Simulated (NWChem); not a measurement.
# BI3 (boron triiodide): levels of theory compared

Aim: a comparison of 3 runs (HF/def2-SVP, PBE0/def2-SVP, M06-2X/def2-SVPD) of BI3 (boron triiodide). 

Program for the calculation: NWChem 7.3.0.

**1. Starting point**

BI3: 4 atoms, total charge 0, spin state singlet. SMILES: `IB(I)I`. The coordinates come from a PBE0-D4/def2-TZVP relaxation.

Bond lengths: I1–B2 2.110 Å, B2–I3 2.110 Å, B2–I4 2.110 Å. Angles: I1–B2–I3 120.0°, I1–B2–I4 120.0°, I3–B2–I4 120.0°.

**2. Energy and forces at HF/def2-SVP (core potential) (run 1)**

The input, bi3.nw:

```
start bi3
memory stack 880 mb heap 220 mb global 1100 mb
geometry noautosym nocenter noautoz
  I       -1.308500      -0.295200       1.615600
  B        0.013900      -0.015100      -0.005100
  I        1.876800      -1.006300      -0.030300
  I       -0.526500       1.256300      -1.600500
end
basis spherical bse
  * library def2-SVP
end
ecp bse
  I library def2-SVP
end
scf
  thresh 1e-08
  maxiter 80
end
task scf gradient
```

Command:

```console
nwchem bi3.nw > bi3.out
```

The program printed:

```text
Northwest Computational Chemistry Package (NWChem) 7.3.0
             --------------------------------------------------------

           Job information
           ---------------

    nwchem branch   = 7.3.0
    use scalapack   = T
    input           = bi3.nw
    prefix          = bi3.
    data base       = ./bi3.db
    status          = startup
    nproc           =        1

           Memory information
           ------------------

    heap     =     28835834 doubles =      220.0 Mbytes
    stack    =    115343359 doubles =      880.0 Mbytes
    global   =    144179200 doubles =     1100.0 Mbytes (distinct from heap & stack)
    total    =    288358393 doubles =     2200.0 Mbytes
    verify   = yes
    hardfail = no

[... 124 lines left out ...]
 Total energy =    -915.345802
[... 1 line left out ...]
 2-e energy   =    1034.067820
[... 8 lines left out ...]
 Convergence threshold     :          1.000E-08
[... 12 lines left out ...]
       Final RHF  results
[... 3 lines left out ...]
      One-electron energy =  -2315.049469750066
[... 1 line left out ...]
 Nuclear repulsion energy =    365.474962725343
[... 58 lines left out ...]
                       ROHF Final Molecular Orbital Analysis
[... 218 lines left out ...]
  wavefunction    =   RHF

                         RHF ENERGY GRADIENTS

    atom               coordinates                        gradient
                 x          y          z           x          y          z
   1 I      -2.472706  -0.557847   3.053041    0.006471   0.001367  -0.007922
   2 B       0.026267  -0.028535  -0.009638    0.000015  -0.000010  -0.000006
   3 I       3.546638  -1.901631  -0.057259   -0.009136   0.004863   0.000124
   4 I      -0.994941   2.374063  -3.024506    0.002650  -0.006220   0.007804

                 ----------------------------------------
                 |  Time  |  1-e(secs)   |  2-e(secs)   |
                 ----------------------------------------
                 |  CPU   |       0.11   |       2.68   |
                 ----------------------------------------
                 |  WALL  |       0.11   |       2.68   |
                 ----------------------------------------

 Task  times  cpu:       18.2s     wall:       18.2s
 Total times  cpu:       18.3s     wall:       18.3s
```

It took 19 s on 1 thread of AMD EPYC 9R45 (Zen 5), shared host; peak memory 0.1 GiB.

**3. Energy and gradient at PBE0/def2-SVP (core potential) (run 2)**

The input, struct.nw:

```
start struct
title "BI3"
memory total 2200 mb

geometry noautosym nocenter noautoz
 I       -1.308500      -0.295200       1.615600
 B        0.013900      -0.015100      -0.005100
 I        1.876800      -1.006300      -0.030300
 I       -0.526500       1.256300      -1.600500
end

basis spherical bse
 * library def2-SVP
end

ecp bse
 I library def2-SVP
end

dft
 xc pbe0
 grid fine
 convergence energy 1e-08
 maxiter 100
 mulliken
 noprint "final vectors analysis"
end

task dft gradient
```

Command:

```console
nwchem struct.nw > struct.out
```

The program printed:

```text
Northwest Computational Chemistry Package (NWChem) 7.3.0
             --------------------------------------------------------

           Job information
           ---------------

    nwchem branch   = 7.3.0
    use scalapack   = T
    input           = struct.nw
    prefix          = struct.
    data base       = ./struct.db
    status          = startup
    nproc           =        1

           Memory information
           ------------------

    heap     =     72089598 doubles =      550.0 Mbytes
    stack    =     72089595 doubles =      550.0 Mbytes
    global   =    144179200 doubles =     1100.0 Mbytes (distinct from heap & stack)
    total    =    288358393 doubles =     2200.0 Mbytes
    verify   = yes
    hardfail = no

[... 109 lines left out ...]
  convergence criterion.
[... 19 lines left out ...]
          Convergence on gradient requested:  5.00D-04
[... 25 lines left out ...]
          total energy or number of iterations.
[... 54 lines left out ...]
   convergence    iter        energy       DeltaE   RMS-Dens  Diis-err    time
[... 14 lines left out ...]
    Exchange-Corr. energy =      -70.787073816132
[... 65 lines left out ...]
          Convergence on gradient requested:  5.00D-04
[... 25 lines left out ...]
          total energy or number of iterations.
[... 26 lines left out ...]
                         DFT ENERGY GRADIENTS

    atom               coordinates                        gradient
                 x          y          z           x          y          z
   1 I      -2.472706  -0.557847   3.053041    0.002190   0.000460  -0.002675
   2 B       0.026267  -0.028535  -0.009638    0.000014  -0.000011  -0.000003
   3 I       3.546638  -1.901631  -0.057259   -0.003101   0.001653   0.000040
   4 I      -0.994941   2.374063  -3.024506    0.000897  -0.002102   0.002637

                 ----------------------------------------
                 |  Time  |  1-e(secs)   |  2-e(secs)   |
                 ----------------------------------------
                 |  CPU   |       0.11   |       2.43   |
                 ----------------------------------------
                 |  WALL  |       0.11   |       2.43   |
                 ----------------------------------------

 Task  times  cpu:       15.8s     wall:       15.8s
 Total times  cpu:       15.8s     wall:       15.8s
```

It took 17 s on 1 thread of AMD EPYC 9R45 (Zen 5), shared host; peak memory 0.13 GiB.

**4. Energy and gradient at M06-2X/def2-SVPD (core potential) (run 3)**

The input, run.py:

```python
from ase import Atoms
from ase.calculators.nwchem import NWChem

mol = Atoms(['I', 'B', 'I', 'I'], positions=[
    [-1.308500, -0.295200, 1.615600],
    [0.013900, -0.015100, -0.005100],
    [1.876800, -1.006300, -0.030300],
    [-0.526500, 1.256300, -1.600500],
])

calc = NWChem(
    label='bi3',
    theory='dft',
    memory='2200 mb',
    basis='def2-SVPD',
    basispar='spherical bse',
    dft={'xc': 'm06-2x', 'mult': '1', 'grid': 'fine', 'convergence': 'energy 1e-08', 'iterations': '100', 'mulliken': None},
    **{'ecp bse': {'I library': 'def2-SVPD'}},
)
mol.calc = calc

forces = mol.get_forces()
e = mol.get_potential_energy()
print(f"E = {e:.6f} eV")
print("forces (eV/A):")
for s, f in zip(mol.symbols, forces):
    print(f"{s:2s} {f[0]:10.5f} {f[1]:10.5f} {f[2]:10.5f}")
print("dipole (e A):", mol.get_dipole_moment().round(4))
```

Command:

```console
export ASE_NWCHEM_COMMAND="nwchem PREFIX.nwi > PREFIX.nwo"
python run.py
```

The program printed:

```text
E = -24973.806781 eV
forces (eV/A):
I    -0.07497   -0.01558    0.09122
B    -0.00108    0.00082    0.00005
I     0.10665   -0.05687   -0.00134
I    -0.03060    0.07163   -0.08994
dipole (e A): [ 0.0001 -0.     -0.    ]
```

The calculator wrote bi3.nwi:

```
title "bi3"

permanent_dir bi3

scratch_dir bi3

start bi3

geometry units angstrom nocenter noautosym noautoz
  I  -1.3085000000000000e+00 -2.9520000000000002e-01 1.6155999999999999e+00
  B  1.3899999999999999e-02 -1.5100000000000001e-02 -5.1000000000000004e-03
  I  1.8768000000000000e+00 -1.0063000000000000e+00 -3.0300000000000001e-02
  I  -5.2649999999999997e-01 1.2563000000000000e+00 -1.6005000000000000e+00
end

memory 2200 mb

basis spherical bse noprint
   * library def2-SVPD
end

dft
  xc m06-2x
  mult 1
  grid fine
  convergence energy 1e-08
  iterations 100
  mulliken
end
ecp bse
  I library def2-SVPD
end

task dft gradient
```

bi3.nwo:

```text
Northwest Computational Chemistry Package (NWChem) 7.3.0
             --------------------------------------------------------

           Job information
           ---------------

    nwchem branch   = 7.3.0
    use scalapack   = T
    input           = bi3.nwi
    prefix          = bi3.
    data base       = bi3/bi3.db
    status          = startup
    nproc           =        1

           Memory information
           ------------------

    heap     =     72089598 doubles =      550.0 Mbytes
    stack    =     72089595 doubles =      550.0 Mbytes
    global   =    144179200 doubles =     1100.0 Mbytes (distinct from heap & stack)
    total    =    288358393 doubles =     2200.0 Mbytes
    verify   = yes
    hardfail = no

[... 94 lines left out ...]
  convergence criterion.
[... 37 lines left out ...]
          Spatial weights used:  Erf1
[... 31 lines left out ...]
 Total energy =    -915.363313
[... 40 lines left out ...]
         Total DFT energy =     -917.770478835888
[... 3 lines left out ...]
 Nuclear repulsion energy =      365.474962725342
[... 947 lines left out ...]
          Convergence on gradient requested:  5.00D-04
[... 24 lines left out ...]
          total energy or number of iterations.
[... 26 lines left out ...]
                         DFT ENERGY GRADIENTS

    atom               coordinates                        gradient
                 x          y          z           x          y          z
   1 I      -2.472706  -0.557847   3.053041    0.001458   0.000303  -0.001774
   2 B       0.026267  -0.028535  -0.009638    0.000021  -0.000016  -0.000001
   3 I       3.546638  -1.901631  -0.057259   -0.002074   0.001106   0.000026
   4 I      -0.994941   2.374063  -3.024506    0.000595  -0.001393   0.001749

                 ----------------------------------------
                 |  Time  |  1-e(secs)   |  2-e(secs)   |
                 ----------------------------------------
                 |  CPU   |       0.19   |       6.59   |
                 ----------------------------------------
                 |  WALL  |       0.19   |       6.59   |
                 ----------------------------------------

 Task  times  cpu:       44.9s     wall:       44.9s
 Total times  cpu:       45.0s     wall:       45.0s
```

It took 46 s on 1 thread of AMD EPYC 9R45 (Zen 5), shared host; peak memory 0.14 GiB.

**5. All runs side by side**

| run | level | SCF iteration cap | module | integration grid | energy (Eh) | dipole moment (D) | HOMO energy (eV) | LUMO energy (eV) | wall time |
| --- | --- | --- | --- | --- | --- | --- | --- | --- | --- |
| 1 | HF/def2-SVP (core potential) | 80 | scf | – | -914.689320 | 0.00 | -9.81 | 0.81 | 19 s |
| 2 | PBE0/def2-SVP (core potential) | 100 | dft | fine | -918.013698 | 0.00 | – | – | 17 s |
| 3 | M06-2X/def2-SVPD (core potential) | 100 | dft | fine | -917.770479 | 0.00 | -8.52 | -1.95 | 46 s |

**6. Summary of results**

```
                       quantity          value
            run 3: total energy  -917.77048 Eh
           run 3: dipole moment         0.00 D
             run 3: HOMO energy       -8.52 eV
             run 3: LUMO energy       -1.95 eV
           run 3: HOMO–LUMO gap        6.57 eV
run 3: largest force on an atom     0.121 eV/Å
```

Totals of different functionals can't be ranked against each other. All runs together took 81 s, the longest 46 s.
